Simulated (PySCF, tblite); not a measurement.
# C3H11GeNSi2: geometry, infrared bands and NMR shifts

Aim: predict the infrared bands and NMR shifts of C3H11GeNSi2 (`C#C[Si@@](N)([SiH3])[CH2][GeH3]`).

Computed with tblite 0.8.0 and PySCF 2.14.0, with density-fitted response routines of our own, on a single molecule in the gas phase. Atoms are numbered from 0 throughout.

## (1) Starting geometry

18 atoms, charge 0, multiplicity 1; geometry from: force field or distance geometry start.

Bonds of the start (Å): C0–C1 1.22, C1–Si2 1.81, Si2–N3 1.79, Si2–Si4 2.24, Si2–C5 1.86, C5–Ge6 1.93, C0–H7 1.08, N3–H8 1.01, N3–H9 1.02, Si4–H10 1.49, Si4–H11 1.48, Si4–H12 1.47, C5–H13 1.13, C5–H14 1.11, Ge6–H15 1.56, Ge6–H16 1.56, Ge6–H17 1.55.

## (2) Geometry optimisation with GFN2-xTB

What the job is given:

```
{"job": {"kind": "relax", "xc": "GFN2-xTB", "basis": "xTB"}, "charge": 0, "multiplicity": 1}
C      0.852400     2.198000     1.504100
C      0.626600     1.345500     0.657900
Si     0.334400     0.072000    -0.598900
N      0.220900     0.916200    -2.175400
Si     2.040000    -1.371100    -0.526400
C     -1.203700    -0.888600    -0.195800
Ge    -2.105200    -0.113800     1.318900
H      1.049200     2.965900     2.233900
H     -0.288800     1.789400    -2.150100
H      1.088900     0.898800    -2.711500
H      2.460700    -1.777400    -1.899300
H      1.552000    -2.552600     0.219500
H      3.172300    -0.837200     0.247100
H     -0.951500    -1.968400     0.025900
H     -1.856000    -0.868500    -1.099400
H     -3.060900    -1.196900     1.896300
H     -1.004200     0.276100     2.360300
H     -2.935800     1.118800     0.881100
```

The run is started by

```sh
OMP_NUM_THREADS=1 python probes_run.py task.json out
```

The driver reads the jobs from task.json and runs them one after another.

The program printed:

```text
step      E/eV     max force
  0    -550.20591    3.211
  1    -550.31969    5.827
  2    -550.41744    2.652
  3    -550.49982    0.631
  4    -550.53282    0.504
  5    -550.58711    0.999
  6    -550.60299    0.575
  7    -550.62441    0.312
  8    -550.63898    0.554
  9    -550.65642    0.544
 10    -550.66794    0.387
 11    -550.67583    0.226
 12    -550.68158    0.222
 13    -550.68754    0.257
 14    -550.69355    0.238
 15    -550.69920    0.196
 16    -550.70398    0.182
 17    -550.70832    0.176
 18    -550.71329    0.194
 19    -550.71959    0.270
 20    -550.72669    0.262
 21    -550.73263    0.248
 22    -550.73641    0.131
 23    -550.73905    0.151
 24    -550.74201    0.197
 25    -550.74628    0.238
 26    -550.75136    0.231
 27    -550.75591    0.157
 28    -550.75889    0.125
 29    -550.76050    0.085
 30    -550.76177    0.091
 31    -550.76298    0.098
 32    -550.76406    0.120
 33    -550.76509    0.108
 34    -550.76620    0.086
 35    -550.76750    0.123
 36    -550.76910    0.133
 37    -550.77084    0.150
 38    -550.77276    0.152
 39    -550.77472    0.136
 40    -550.77731    0.130
 41    -550.77930    0.135
 42    -550.78077    0.095
 43    -550.78157    0.084
 44    -550.78246    0.081
 45    -550.78353    0.092
 46    -550.78467    0.076
 47    -550.78520    0.049
 48    -550.78547    0.044
 49    -550.78572    0.055
 50    -550.78616    0.070
 51    -550.78672    0.090
 52    -550.78724    0.076
 53    -550.78756    0.047
 54    -550.78785    0.070
 55    -550.78823    0.068
 56    -550.78890    0.098
 57    -550.78952    0.073
 58    -550.79007    0.071
 59    -550.79046    0.050
 60    -550.79085    0.080
 61    -550.79127    0.078
 62    -550.79165    0.041
 63    -550.79199    0.042
 64    -550.79244    0.066
 65    -550.79305    0.101
 66    -550.79375    0.095
 67    -550.79430    0.050
 68    -550.79470    0.060
 69    -550.79509    0.063
 70    -550.79565    0.084
 71    -550.79616    0.058
 72    -550.79637    0.029
 73    -550.79645    0.020
 74    -550.79652    0.025
 75    -550.79664    0.037
 76    -550.79679    0.036
 77    -550.79693    0.024
 78    -550.79701    0.017
 79    -550.79706    0.017
 80    -550.79712    0.020
 81    -550.79719    0.023
 82    -550.79730    0.030
 83    -550.79745    0.034
 84    -550.79761    0.031
 85    -550.79771    0.022
 86    -550.79775    0.012
 87    -550.79776    0.009
```

Step by step: (not every step is listed)

| step | energy from step 0 (eV) | largest force (eV/Å) |
| --- | --- | --- |
| 0 | 0.0000 | 3.2108 |
| 1 | -0.1138 | 5.8269 |
| 2 | -0.2115 | 2.6519 |
| 3 | -0.2939 | 0.6312 |
| 4 | -0.3269 | 0.5036 |
| 5 | -0.3812 | 0.9990 |
| 6 | -0.3971 | 0.5751 |
| 7 | -0.4185 | 0.3115 |
| 8 | -0.4331 | 0.5536 |
| 15 | -0.4933 | 0.1956 |
| 22 | -0.5305 | 0.1311 |
| 29 | -0.5546 | 0.0854 |
| 36 | -0.5632 | 0.1330 |
| 43 | -0.5757 | 0.0840 |
| 50 | -0.5802 | 0.0697 |
| 57 | -0.5836 | 0.0730 |
| 64 | -0.5865 | 0.0661 |
| 71 | -0.5902 | 0.0576 |
| 78 | -0.5911 | 0.0175 |
| 82 | -0.5914 | 0.0296 |
| 83 | -0.5915 | 0.0344 |
| 84 | -0.5917 | 0.0315 |
| 85 | -0.5918 | 0.0224 |
| 86 | -0.5918 | 0.0117 |
| 87 | -0.5919 | 0.0094 |

Close pairs (by a distance rule), those that changed most:

```
   bond  before (Å)  after (Å)  change (Å)
Si2–Si4       2.235      2.312      +0.077
Ge6–H16       1.565      1.495      -0.070
 Si2–N3       1.792      1.733      -0.059
 Si2–C5       1.858      1.915      +0.057
 C1–Si2       1.813      1.868      +0.055
Ge6–H17       1.549      1.496      -0.054
Ge6–H15       1.556      1.504      -0.052
 C5–H13       1.131      1.090      -0.040
```

The next job starts from the end point, and lists it.

## (3) Vibrational analysis with GFN2-xTB

What the job is given:

```
{"job": {"kind": "ir", "xc": "GFN2-xTB", "basis": "xTB"}, "charge": 0, "multiplicity": 1}
C      0.852226     2.275490     1.498273
C      0.668882     1.397292     0.696164
Si     0.429542     0.045980    -0.571045
N      0.229996     0.691095    -2.167396
Si     2.233984    -1.399864    -0.546623
C     -1.254967    -0.787809    -0.205492
Ge    -2.186213    -0.098984     1.375695
H      1.006819     3.043116     2.202423
H     -0.608166     1.208501    -2.384820
H      1.017993     1.123063    -2.621552
H      2.683441    -1.761833    -1.893805
H      1.931069    -2.654173     0.151034
H      3.393707    -0.809944     0.127649
H     -1.107003    -1.859882    -0.071756
H     -1.907939    -0.674512    -1.070633
H     -3.476405    -0.834589     1.610917
H     -1.374216    -0.243698     2.622485
H     -2.541507     1.347067     1.236826
```

The program printed:

```text
mode    cm-1     km/mol
  1     -29.8      0.35
  2     -11.3      0.01
  3      73.6      0.26
  4      81.8      0.58
  5     105.8      0.43
  6     130.4      0.64
  7     150.7      0.27
  8     171.8      2.26
  9     199.3      0.40
 10     229.3      8.14
 11     275.3     54.58
 12     286.1     42.68
 13     420.2     17.65
 14     438.9     11.85
 15     441.0     21.37
 16     448.1     24.77
 17     495.8     32.15
 18     527.3    166.11
 19     590.3     17.92
 20     648.7    115.82
 21     672.3     12.54
 22     677.6      8.54
 23     688.4    211.02
 24     742.9    226.01
 25     780.0    885.29
 26     798.8     52.82
 27     805.6    206.30
 28     810.3     91.32
 29     826.3    160.69
 30     864.3    128.81
 31     870.7    211.24
 32     872.9     35.46
 33    1017.0      1.06
 34    1115.7     71.73
 35    1446.1      0.30
 36    1524.7     49.00
 37    1947.5    263.06
 38    2035.4    437.16
 39    2067.9    462.28
 40    2191.1     24.22
 41    2221.2    329.81
 42    2232.9    422.83
 43    2236.8    208.57
 44    2957.4     47.67
 45    2970.8     22.04
 46    3342.8      2.36
 47    3455.6      2.45
 48    3501.3      3.52
```

The strongest bands and the atoms that carry them (share of the mass-weighted mode):

```
cm⁻¹  km/mol                         atoms
 743   226.0             C5 39 %, Si2 19 %
 780   885.3  H11 20 %, H10 17 %, H12 17 %
 871   211.2             N3 37 %, Si2 30 %
1948   263.1  H15 67 %, H17 17 %, H16 16 %
2035   437.2  H17 37 %, H15 32 %, H16 29 %
2068   462.3            H16 54 %, H17 45 %
2221   329.8                      H11 97 %
2233   422.8            H10 68 %, H12 28 %
```

## (4) Shielding tensors: PBE0/pcSseg-1

Same as in step 3 but for these lines:

```diff
@@ -1,2 +1,2 @@
-{"job": {"kind": "ir", "xc": "GFN2-xTB", "basis": "xTB"}, "charge": 0, "multiplicity": 1}
+{"job": {"kind": "nmr", "xc": "PBE0", "basis": "pcSseg-1"}, "charge": 0, "multiplicity": 1}
 C      0.852226     2.275490     1.498273
```

Method: GIAO PBE0/pcSseg-1 NMR shielding, non-relativistic, gas phase.

The program printed:

```text
coarse grid: 68096 points
cycle   1  E = -2830.5472002894  dE = -2.379e-01  |g| = 9.974e-01  |ddm| = 3.977e+00
cycle   2  E = -2830.4999101294  dE =  4.729e-02  |g| = 1.051e+00  |ddm| = 1.362e+00
cycle   3  E = -2830.6515268947  dE = -1.516e-01  |g| = 1.587e-01  |ddm| = 8.314e-01
cycle   4  E = -2830.6555869290  dE = -4.060e-03  |g| = 9.448e-02  |ddm| = 1.885e-01
cycle   5  E = -2830.6576016187  dE = -2.015e-03  |g| = 2.600e-02  |ddm| = 7.477e-02
cycle   6  E = -2830.6577662668  dE = -1.646e-04  |g| = 3.696e-03  |ddm| = 2.422e-02
cycle   7  E = -2830.6577689069  dE = -2.640e-06  |g| = 1.066e-03  |ddm| = 4.047e-03
final grid: 140600 points
cycle   8  E = -2830.6577614028  dE =  2.572e-08  |g| = 1.323e-03  |ddm| = 3.272e-03
cycle   9  E = -2830.6577611505  dE =  2.522e-07  |g| = 1.756e-03  |ddm| = 2.504e-03
cycle  10  E = -2830.6577617205  dE = -5.699e-07  |g| = 1.944e-04  |ddm| = 1.450e-03
cycle  11  E = -2830.6577617292  dE = -8.722e-09  |g| = 5.580e-05  |ddm| = 1.792e-04
cycle  12  E = -2830.6577617299  dE = -7.576e-10  |g| = 1.010e-05  |ddm| = 4.640e-05
converged SCF energy = -2830.6577617299

GIAO shielding tensors (ppm)
atom      isotropic    diamagn.    paramagn.     s11        s22        s33       span
  0 C       81.573     261.246    -179.673      3.480     12.018    229.220    225.741
  1 C       92.725     266.315    -173.591     -7.254     -4.701    290.130    297.385
  2 Si     381.299     879.959    -498.660    354.564    373.144    416.188     61.624
  3 N      240.045     316.371     -76.326    211.537    246.315    262.283     50.746
  4 Si     458.674     880.076    -421.402    444.470    448.267    483.283     38.813
  5 C      193.286     257.614     -64.328    174.800    200.750    204.307     29.507
  6 Ge    1564.254    2755.116   -1190.862   1495.798   1523.467   1673.498    177.700
  7 H       29.455      34.030      -4.575     24.289     25.169     38.907     14.618
  8 H       31.070      31.286      -0.216     23.622     28.727     40.860     17.238
  9 H       31.340      30.049       1.290     23.855     27.171     42.993     19.138
 10 H       28.258      28.427      -0.169     24.667     26.150     33.958      9.291
 11 H       28.328      29.009      -0.682     24.600     27.057     33.326      8.725
 12 H       28.177      28.570      -0.393     24.512     26.472     33.548      9.036
 13 H       31.363      32.183      -0.820     25.508     29.595     38.987     13.479
 14 H       31.831      32.173      -0.341     25.893     29.932     39.669     13.776
 15 H       28.017      28.653      -0.636     21.037     22.248     40.766     19.729
 16 H       28.090      29.883      -1.793     21.309     24.007     38.954     17.645
 17 H       28.017      29.878      -1.861     21.133     23.943     38.974     17.841
```

Wall time 82 s (1 thread of Arm Neoverse N1, shared host); peak memory 1 GiB.

Shifts follow as δ = σ(reference) − σ, with reference shieldings (ppm) from runs at the same level and on the same kind of geometry: 1H TMS 31.72, 13C TMS 186.9, 29Si TMS 349.2, 15N NH3 267.7, 73Ge GeMe4 1331. The references are single molecules in the gas phase, so shifts against H2O, NH3, PH3, H3PO4 or CFCl3 are not on the usual liquid scales and can be off by tens of ppm. Atoms listed in one row are averaged.

```
        atoms                                 environment  σ (ppm)  δ (ppm)
           C0                      terminal alkyne carbon     81.6    105.4
           C1                               alkyne carbon     92.7     94.2
           C5                 sp3 CH2 bonded to Ge and Si    193.3     -6.4
H15, H16, H17         hydrogen on a germanium bonded to C    28.04     3.68
H10, H11, H12          hydrogen on a silicon bonded to Si    28.25     3.46
           H7        hydrogen on a terminal alkyne carbon    29.45     2.26
       H8, H9         hydrogen on a nitrogen bonded to Si    31.20     0.51
          H13  hydrogen on an sp3 CH2 bonded to Ge and Si    31.36     0.35
          H14  hydrogen on an sp3 CH2 bonded to Ge and Si    31.83    -0.11
          Si2                silicon bonded to 2 C, N, Si    381.3    -32.1
          Si4                   silicon bonded to Si, 3 H    458.7   -109.5
           N3                  nitrogen bonded to Si, 2 H    240.0     27.7
          Ge6                  germanium bonded to C, 3 H     1564     -233
```

Charges from the same density, by scheme (e):

```csv
atoms,Mulliken,IAO,Hirshfeld,ESP fit
C0,-0.22,-0.19,-0.09,-0.27
C1,-0.20,-0.35,-0.16,-0.32
Si2,0.88,0.91,0.35,0.83
N3,-0.62,-0.83,-0.32,-1.18
Si4,0.18,0.27,0.21,0.11
C5,-0.83,-0.79,-0.24,-0.52
Ge6,0.23,0.49,0.29,0.35
```

Mayer bond orders: C0–C1 2.59, C1–Si2 0.81, Si2–N3 1.08, Si2–Si4 0.92, Si2–C5 0.84, C5–Ge6 0.95.

## (5) Outcome

```
                                                              quantity                                    value
                             strongest single infrared mode (GFN2-xTB)                     780 cm⁻¹, 885 km/mol
                                          zero-point energy (GFN2-xTB)                            73.5 kcal/mol
                                13C shifts against TMS (PBE0/pcSseg-1)                    105.4, 94.2, -6.4 ppm
1H shifts against TMS (PBE0/pcSseg-1, means over atoms taken as alike)  3.68, 3.46, 2.26, 0.51, 0.35, -0.11 ppm
                               29Si shifts against TMS (PBE0/pcSseg-1)                        -32.1, -109.5 ppm
                                15N shifts against NH3 (PBE0/pcSseg-1)                                 27.7 ppm
                             73Ge shifts against GeMe4 (PBE0/pcSseg-1)                                 -233 ppm
```

In words: Relaxing lowered the energy by 0.592 eV in 87 steps; the close pair that moved most is Si2–Si4, from 2.235 to 2.312 Å. The lowest mode is imaginary (30i cm⁻¹), so the xTB geometry is not a minimum. The strongest single mode, at 780 cm⁻¹, has its largest shares on H11, H10 and H12 (the list is cut at 3 atoms). GFN2-xTB is a fitted tight-binding method: band positions and strengths are rough. Its intensities can rank the bands wrongly. At PBE0/pcSseg-1: Shielding is most anisotropic at C1 (span 297 ppm, paramagnetic term -174 ppm). Spin-orbit coupling is left out, which matters for shieldings and couplings at and beside the heavy atoms.
